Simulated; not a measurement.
# Al2O3 (R-3): band structure from a Python script

Does Al2O3 (R-3) have a gap, and where are its band edges? Wanted for Al2O3 (R-3): a band structure.

Program: the Python package of the program. Level of theory: DFT PBEsol, plane waves, PAW. These are calculated values, not measurements.

## 1. The structure

Symmetry: R-3, No. 148, trigonal system. The conventional cell has a = 4.798 Å, b = 4.798 Å, c = 13.388 Å, α = 90.00°, β = 90.00°, γ = 120.00°. Around Al (site symmetry -3) lie 6 O at 1.91 Å. Around Al (site symmetry -3) lie 6 O at 1.92 Å. Al (site symmetry 3) is surrounded by 6 O at 1.83 to 2.00 Å. Around O (site symmetry 1) lie 4 Al at 1.83 to 2.00 Å.

The script holds or builds the structure itself.

## 2. The code

File run_bands.py:

```python
"""Band structure of Al2O3."""

from collections import Counter

import dft as az
import numpy as np
from pymatgen.core import Lattice, Structure
from pymatgen.io.ase import AseAtomsAdaptor

pmg_structure = Structure(
    Lattice([(2.3988, 1.384948, 4.462709), (-2.3988, 1.384948, 4.462709), (0.0, -2.769896, 4.462709)]),
    ["Al", "Al", "Al", "Al", "O", "O", "O", "O", "O", "O"],
    [
        (0.0, 0.0, 0.0),
        (0.5, 0.5, 0.5),
        (0.693198, 0.693198, 0.693198),
        (0.306802, 0.306802, 0.306802),
        (0.396038, 0.107973, 0.720361),
        (0.892027, 0.279639, 0.603962),
        (0.279639, 0.603962, 0.892027),
        (0.720361, 0.396038, 0.107973),
        (0.107973, 0.720361, 0.396038),
        (0.603962, 0.892027, 0.279639),
    ],
)
system = az.Crystal.from_ase(AseAtomsAdaptor.get_atoms(pmg_structure))

# high-symmetry points in fractions of the reciprocal vectors
path = [
    ("H_0", (0.23087, -0.5, -0.23087)),
    ("L", (0.0, -0.5, 0.0)),
    ("G", (0.0, 0.0, 0.0)),
    ("S_0", (0.36544, -0.36544, 0.0)),
]
calculation = (
    system.calculation()
    .functional("pbesol")
    .kpoints(mesh=(4, 4, 4))
    .occupations("fixed")
    .band_structure([point for _, point in path], intervals=6)
    .scf(extra_bands=6)
)
out = calculation.run()
report = out.report

for key in ("converged", "n_iterations", "n_electrons", "n_kpoints", "n_pw", "n_symmetry_ops", "free_energy_ev", "fermi_energy_ev"):
    print(f"{key:18s} {report[key]}")

told = Counter((n["data"]["severity"], n["data"]["kind"]) for n in out.notices if n["event"] == "notice")
for (severity, kind), count in sorted(told.items()):
    print(f"{severity:8s} {kind} x{count}")

bands = out.band_structure()
fermi = bands.fermi_energy_ev
print(f"zero of the bands: {fermi:.3f} eV, the Fermi level found on the SCF mesh")
levels = bands.channels[0].eigenvalues_ev - fermi
filled = round(report["n_electrons"]) // 2
valence, conduction = levels[:, filled - 1], levels[:, filled]
print("k (fractions)              top valence  bottom conduction (eV)")
for k, lo, hi in zip(bands.kpoints_frac, valence, conduction):
    print(f"{k[0]:7.3f} {k[1]:7.3f} {k[2]:7.3f} {lo:12.3f} {hi:13.3f}")
print(f"on this path: least direct gap {np.min(conduction - valence):.3f} eV, least gap {conduction.min() - valence.max():.3f} eV")
```

## 3. Launch

Launch:

```console
python run_bands.py
```

The program printed:

```text
DeckWarning: basis.ecutwfc = 420 eV, auto-derived from the records' recommended cutoffs: set by Al (normal level)
converged          True
n_iterations       6
n_electrons        48.0
n_kpoints          14
n_pw               1725
n_symmetry_ops     6
free_energy_ev     -5478.114642339464
fermi_energy_ev    6.864474781936454
audit    band_cg_iterations x1
audit    preconditioner_resolved x1
zero of the bands: 6.864 eV, the Fermi level found on the SCF mesh
k (fractions)              top valence  bottom conduction (eV)
  0.231  -0.500  -0.231       -0.296         9.086
  0.192  -0.500  -0.192       -0.279         8.921
  0.154  -0.500  -0.154       -0.260         8.839
  0.115  -0.500  -0.115       -0.246         8.846
  0.077  -0.500  -0.077       -0.234         8.917
  0.038  -0.500  -0.038       -0.224         9.000
 -0.000  -0.500   0.000       -0.219         9.029
 -0.000  -0.417   0.000       -0.181         8.502
  0.000  -0.333   0.000       -0.118         7.845
 -0.000  -0.250   0.000       -0.051         7.181
 -0.000  -0.167   0.000       -0.009         6.578
 -0.000  -0.083  -0.000       -0.010         6.135
  0.000   0.000   0.000       -0.010         5.968
  0.061  -0.061   0.000       -0.003         6.210
  0.122  -0.122   0.000        0.011         6.816
  0.183  -0.183   0.000       -0.051         7.576
  0.244  -0.244   0.000       -0.170         8.323
  0.305  -0.305   0.000       -0.286         8.843
  0.365  -0.365   0.000       -0.310         8.846
on this path: least direct gap 5.978 eV, least gap 5.957 eV
```

(Warnings from the package without file and line.)

Run time: 5.3 s. Hardware: 1 thread of Arm Neoverse V1, shared host; peak memory 0.43 GiB.

## 4. Size and end state of the run

The report of the run holds:

| item | value |
| --- | --- |
| SCF cycles in all | 6 |
| k-points solved | 14 |
| plane waves | 1725 |
| bands | 30 |
| valence electrons | 48 |
| free energy (eV) | -5478.11464 |
| Fermi level (eV) | 6.864 |
| lowest empty less highest filled level on the mesh, by band count (eV) | 5.968 |

## 5. Bands along the path

The run's results hold a band table, bands.tsv.

bands.tsv at the labelled points (eV, zero at the valence-band top; the bands nearest the gap):

```tsv
point	band 21	band 22	band 23	band 24	band 25	band 26	band 27	band 28
H0	-0.86	-0.79	-0.52	-0.31	9.08	9.37	9.73	10.14
L	-1.00	-0.90	-0.23	-0.23	9.02	9.15	9.38	9.60
Γ	-0.78	-0.05	-0.02	-0.02	5.96	8.87	10.80	11.58
S0	-0.86	-0.72	-0.45	-0.32	8.84	9.36	9.63	10.03
```

Highest filled and lowest empty level along the path:

```
distance (1/Å)  highest filled (eV)  lowest empty (eV)
          0.00                -0.31               9.08
          0.40                -0.24               8.91
          0.87                -0.13               7.83
          1.40                -0.02               5.96
          2.03                -0.18               8.31
```

## 6. The same input on the command line

The engine's input of that run, saved to a file, gives the whole log.

File input.yaml:

```yaml
crystal:
  lattice:
    - [2.3988, 1.384948, 4.462709]
    - [-2.3988, 1.384948, 4.462709]
    - [0.0, -2.769896, 4.462709]
  atoms:
    - { symbol: Al, position: [0.0, 0.0, 0.0] }
    - { symbol: Al, position: [0.5, 0.5, 0.5] }
    - { symbol: Al, position: [0.693198, 0.693198, 0.693198] }
    - { symbol: Al, position: [0.306802, 0.306802, 0.306802] }
    - { symbol: O, position: [0.396038, 0.107973, 0.720361] }
    - { symbol: O, position: [0.892027, 0.279639, 0.603962] }
    - { symbol: O, position: [0.279639, 0.603962, 0.892027] }
    - { symbol: O, position: [0.720361, 0.396038, 0.107973] }
    - { symbol: O, position: [0.107973, 0.720361, 0.396038] }
    - { symbol: O, position: [0.603962, 0.892027, 0.279639] }
kpoints:
  mp_grid: { grid: [4, 4, 4] }
  band_path:
    path:
      - [0.23087, -0.5, -0.23087]
      - [0.0, -0.5, 0.0]
      - [0.0, 0.0, 0.0]
      - [0.36544, -0.36544, 0.0]
    npoints: 6
hamiltonian:
  xc: pbesol
scf:
  n_extra_bands: 6
  occupations: { method: fixed }
```

Launch:

```console
dft run input.yaml --threads 1 --pin off --max-ram 3072MiB --backend cpu --events-out ev --progress --plain --runs-dir out
```

The program printed, shortened:

```text
Warning: RAYON_NUM_THREADS=1 ignored (pool sized by the plan → 1); use --threads N
scf.n_extra_bands = 6 over 24 filled bands (N_el = 48.0): the run solves 30 bands
[...]
Pseudopotentials: kind: paw
Pseudopotential: Al, paw, valence charge 3, recommended cutoff 420 eV (normal), Al.paw
Pseudopotential: O, paw, valence charge 6, recommended cutoff 420 eV (normal), O.paw
Functional definition: PBEsol
[...]
Crystal: 10 atoms, lattice volume = 88.956 Å³
Basis set: ecut = 420 eV, 1725 PW (Γ)
Bands: 30, of which v1, the nominal top of the filled ones, is band 24 counted from 1 (23 counted from 0)
Symmetry: 6 space group operations
Space group: R-3 (ITA 148), of the structure as read, at distance tolerance 4.5e-5 Å
k-points: 14 of 64
[...]
SCF iter   1: F=—  HF=-5478.162822 eV  |F-HF|=—  |Δ(HF+E_count)|=         —  Δρ=1.55e-2  dr2=1.61e-1  ethr=1.77e-3  ⟨swp⟩=5.7  Hψ=1824  notcnv=0  defer=51
[...]
SCF iter   6: F=-5478.114642 eV  HF=-5478.114642 eV  |F-HF|=1.42e-8  |Δ(HF+E_count)|=   6.25e-7  Δρ=6.80e-6  dr2=4.65e-8  ethr=2.08e-10  ⟨swp⟩=14.5  Hψ=2023  notcnv=0
[...]
NSCF: frozen V_eff on 19 k-points
SCF converged after 6 iterations
Free energy (F): -5478.114642 eV
[...]
E sigma→0 (E₀):  -5478.114642 eV
Fermi energy:    6.864475 eV
[...]
--- Band table (eV; the first three rows and the last of 14) ---
[...]
```

Run time: 4.1 s. Hardware: 1 thread of Arm Neoverse V1, shared host; peak memory 0.29 GiB.

Script and command line differ by 0.000 meV in the energy.

## 7. Summary of results

| quantity | value |
| --- | --- |
| free energy | -5478.1146 eV (-547.8115 eV/atom) |
| gap on the path | 5.96 eV, indirect |
| valence top / conduction bottom | between Γ and S0 / at Γ |

**Reading.** Along this path the gap is 5.96 eV and indirect, from the valence top between Γ and S0 to the conduction bottom at Γ. Semilocal functionals usually give gaps below the measured ones. What to keep in mind:
- With fixed filling the reported Fermi level is the top filled level among the k-points of the SCF.
- An absolute Fermi energy rests on an arbitrary zero of the periodic potential and has no direct meaning.
- The structure comes from a database of computed cells and needn't be a stable or known phase.
- Gaps and levels are Kohn-Sham values on a finite set of k-points.
